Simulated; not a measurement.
# Mn3Al: the cost of one run

Program: an electronic-structure code. Level of theory: DFT PBE, scalar-relativistic, plane waves, PAW. These are calculated values, not measurements.

## 1. The system as given

Symmetry: Fm-3m, No. 225, cubic system. The conventional cell has a = 5.708 Å, b = 5.708 Å, c = 5.708 Å, α = 90.00°, β = 90.00°, γ = 90.00°. Mn (site symmetry -43m) has 4 Mn at 2.47 Å and 4 Al at 2.47 Å as nearest neighbours. Around Mn (site symmetry m-3m) lie 8 Mn at 2.47 Å. Al (site symmetry m-3m) is surrounded by 8 Mn at 2.47 Å.

Structure file:

```cif
data_structure
_symmetry_space_group_name_H-M 'P 1'
_symmetry_Int_Tables_number 1
_cell_length_a 4.0364
_cell_length_b 4.0364
_cell_length_c 4.0364
_cell_angle_alpha 60.000
_cell_angle_beta 60.000
_cell_angle_gamma 60.000
_cell_volume 46.50
loop_
_atom_site_label
_atom_site_type_symbol
_atom_site_fract_x
_atom_site_fract_y
_atom_site_fract_z
_atom_site_occupancy
Mn1 Mn 0.75000 0.75000 0.75000 1
Mn2 Mn 0.25000 0.25000 0.25000 1
Mn3 Mn 0.00000 0.00000 0.00000 1
Al1 Al 0.50000 0.50000 0.50000 1
```

This cell comes from an earlier session at PBE: 11.626 Å³/atom at 0.10 GPa, on a 12×12×12 mesh.

## 2. Field gradients and densities at the nuclei

input.yaml reads:

```yaml
crystal:
  lattice:
    - [0.0, 2.8541772195, 2.8541772195]
    - [2.8541772195, 0.0, 2.8541772195]
    - [2.8541772195, 2.8541772195, 0.0]
  atoms:
    - { symbol: Mn, position: [0.75, 0.75, 0.75], spin: 1.1 }
    - { symbol: Mn, position: [0.25, 0.25, 0.25], spin: 1.1 }
    - { symbol: Mn, position: [0.0, 0.0, 0.0], spin: 0.92 }
    - { symbol: Al, position: [0.5, 0.5, 0.5] }
basis:
  ecutwfc: 420
  ecutrho_ratio: 4
kpoints:
  mp_grid: { grid: [12, 12, 12] }
hamiltonian:
  xc: pbe
scf:
  occupations: { method: gaussian, width: 0.05 }
  lower_state_search: "off"
output:
  forces: true
  stress: true
  eigenvalues: true
  populations: true
  efg:
    contact_densities: true
    quadrupole_moments_barn: { Mn: 0.33, Al: 0.1466 }
magnetization:
  spin_polarized: true
checkpoint:
  read: start.run
  write: ck
  compress: false
  write_wavefunctions: false
  write_every: 100000
```

It reads its starting density from start.run, saved by an earlier run on this cell.

Run with:

```
> dft run input.yaml --threads 2 --pin off --max-ram 5120MiB --backend cpu --events-out ev --progress --plain --runs-dir out
```

**Question.** How long does this run take on 2 threads of Intel Xeon 6975P-C (Granite Rapids), shared host, and how much memory does it need?

About 4.3 s, with a peak of 0.58 GiB.
